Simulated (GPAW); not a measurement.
Set up this calculation in GPAW 26.7.0, as an ASE script.

- Task: relaxation of the atoms
- Functional: PBE
- Potentials or basis: GPAW PAW data sets (gpaw-data 1.2.1)
- Cutoff: 600 eV
- Basis: pw
- k mesh: 7 × 7 × 5
- Occupations: fermi-dirac, width 0.05 eV
- Spin: no spin polarisation
- Maxiter: 150
- Optimizer: BFGS
- Fmax: 0.02 eV/Å
- Max steps: 60
- Convergence: density=1e-05 forces=0.0001

The structure of MoI lies in POSCAR:

```
MoI
1.0
    3.7681933328      0.0000000000      0.0000000000
    0.0000000000      3.7681933328      0.0000000000
    0.0000000000      0.0000000000      5.0420814100
Mo I
1 1
Direct
    0.5000000000      0.5000000000      0.5000000000
    0.0000000000      0.0000000000      0.5000000000
```

The cell was built by a generator and needn't be a form met in nature.

The cell isn't the ideal one: strain = 0.04.

The input as run:

run.py

```python
from ase.io import read, write
from ase.optimize import BFGS
from gpaw import GPAW, PW

atoms = read('POSCAR')

calc = GPAW(mode=PW(600),
            xc='PBE',
            kpts={'size': (7, 7, 5), 'gamma': True},
            occupations={'name': 'fermi-dirac', 'width': 0.05},
            nbands=21,
            convergence={'density': 1e-05, 'forces': 0.0001},
            maxiter=150,
            txt='gpaw.txt')
atoms.calc = calc
opt = BFGS(atoms, trajectory='relax.traj', logfile='-')
done = opt.run(fmax=0.02, steps=60)
calc.write('gs.gpw')
write('result.traj', atoms)
print('Converged:', done)
print('Cell:', atoms.cell.cellpar().round(4))
print('Volume:', round(atoms.get_volume(), 4))
print(atoms.get_scaled_positions().round(5))
```

Potentials or basis: GPAW PAW data sets (gpaw-data 1.2.1), pw.

The run is started by

```sh
$ OMP_NUM_THREADS=1 python run.py
```

It gave:

```
Band gap on the k mesh : none (metal or under the smearing width)
```

Caveat: the density grid can change from cell to cell, which puts small steps into energies and stress; the relaxation stopped at its first step, so nothing moved; the real-space grid changes only in steps as the cell moves; an odd number of electrons without spin polarisation forces a metal; a magnetic or distorted state may lie lower.

Wall time 26 s on 1 thread of Arm Neoverse V2, on a shared host, peak memory 0.18 GiB.
